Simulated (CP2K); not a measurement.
# GFN0-xTB run of BSi3H9 (SMILES [SiH3]B[SiH2][SiH3])

Aim: a single-point energy of BSi3H9. 

Program for the calculation: CP2K 2026.2.

3 further runs of the same task are left out: 2 that didn't finish, 1 set aside as unsound or not needed.

### Step 1. The structure to begin with

BSi3H9 has 13 atoms, charge 0, and is taken as a singlet. SMILES: `[SiH3]B[SiH2][SiH3]`. Geometry: a rough force-field guess. This is one conformer, not always the lowest.

Bond lengths: Si1–B2 1.888 Å, B2–Si3 1.928 Å, Si3–Si4 2.189 Å, Si1–H5 1.532 Å, Si1–H6 1.478 Å, Si1–H7 1.442 Å, B2–H8 1.218 Å, Si3–H9 1.482 Å, Si3–H10 1.505 Å, Si4–H11 1.434 Å, Si4–H12 1.526 Å, Si4–H13 1.468 Å. Some angles: Si1–B2–Si3 118.3°, B2–Si3–Si4 111.5°, Si1–B2–H8 122.2°, Si3–B2–H8 119.5°, B2–Si1–H5 109.0°, B2–Si1–H6 111.6°, B2–Si1–H7 111.7°, B2–Si3–H9 108.4°, B2–Si3–H10 108.3°, Si4–Si3–H9 113.1°.

### Step 2. The energy at GFN0-xTB

Contents of mol.inp:

```
&GLOBAL
  PROJECT mol
  RUN_TYPE ENERGY
  PRINT_LEVEL MEDIUM
&END

&FORCE_EVAL
  METHOD QS
  &DFT
    &QS
      METHOD XTB
      EPS_DEFAULT 1.0E-10
      &XTB
        GFN_TYPE 0
        CHECK_ATOMIC_CHARGES F
      &END
    &END
    &POISSON
      PERIODIC NONE
      POISSON_SOLVER ANALYTIC
    &END
    &SCF
      SCF_GUESS ATOMIC
      EPS_SCF 1.0E-06
      MAX_SCF 150
      ADDED_MOS 4
      &DIAGONALIZATION
        ALGORITHM STANDARD
      &END
      &MIXING
        METHOD DIRECT_P_MIXING
        ALPHA 0.4
      &END
      &SMEAR ON
        METHOD FERMI_DIRAC
        ELECTRONIC_TEMPERATURE [K] 300
      &END
    &END
    &PRINT
      &MOMENTS
        PERIODIC F
        REFERENCE COM
        MAX_MOMENT 1
      &END
      &MO ON
        ENERGIES T
        OCCUPATION_NUMBERS T
        NDIGITS 6
        &EACH
          QS_SCF 0
        &END
        ADD_LAST NUMERIC
      &END
      &HIRSHFELD OFF
      &END
    &END
  &END
  &SUBSYS
    &CELL
      ABC 20.8 20.2 21.3
      PERIODIC NONE
    &END
    &COORD
      UNIT bohr
      Si    -2.8848559     1.7627365     2.2344122
      B      0.6661285     1.7578232     1.8868915
      Si     2.2538763    -1.1808899     0.4333142
      Si     1.0731755    -1.7570674    -3.4897572
      H     -3.9771176     3.9654013     0.7063796
      H     -3.6592657     2.1867911     4.8849420
      H     -3.9963928    -0.5245880     1.2557230
      H      1.9672049     3.5377563     2.5484847
      H      1.7162493    -3.3829877     2.0788877
      H      5.0699462    -0.7861261     0.4720536
      H      2.1497524    -4.0147232    -4.5311853
      H     -1.7827676    -2.1414376    -3.4083100
      H      1.4428059     0.5117378    -5.0440570
    &END
    &TOPOLOGY
      &CENTER_COORDINATES
      &END
    &END
  &END
&END
```

Command:

```bash
$ OMP_NUM_THREADS=1 cp2k.psmp mol.inp > mol.out
```

The program printed:

```text
CP2K| version string:                                       CP2K version 2026.2
[...]
 GLOBAL| Method name                                                        CP2K
[...]
 GLOBAL| Run type                                                         ENERGY
[...]
                             - Atoms:                                         13
[...]
                             - Spherical basis functions:                     49
[...]
 Number of electrons:                                                         24
[...]
  Fermi energy:                                                -0.33607537637430
[...]
 TB_DIPOLE| Moment [Debye]          1.40456136       0.69714783       0.26170282
 TB_DIPOLE| Derivative [a.u.]       0.00000000       0.00000000       0.00000000
[...]
 ENERGY| Total FORCE_EVAL ( QS ) energy [hartree]            -11.708866149171948
[...]
```

Run time: 0.42 s. Hardware: 1 thread of Arm Neoverse N1, shared host; peak memory 0.14 GiB.

### Step 3. Outcome

At GFN0-xTB:

| quantity | value |
| --- | --- |
| total energy | -11.70887 Eh |
| dipole moment (from atomic charges alone) | 1.59 D |
| HOMO energy | -9.95 eV |
| LUMO energy | -8.34 eV |
| HOMO–LUMO gap | 1.62 eV |
| dispersion energy | -13.59 kJ/mol |

The dipole comes from point charges on the atoms alone, without atomic dipoles, so it is partial.
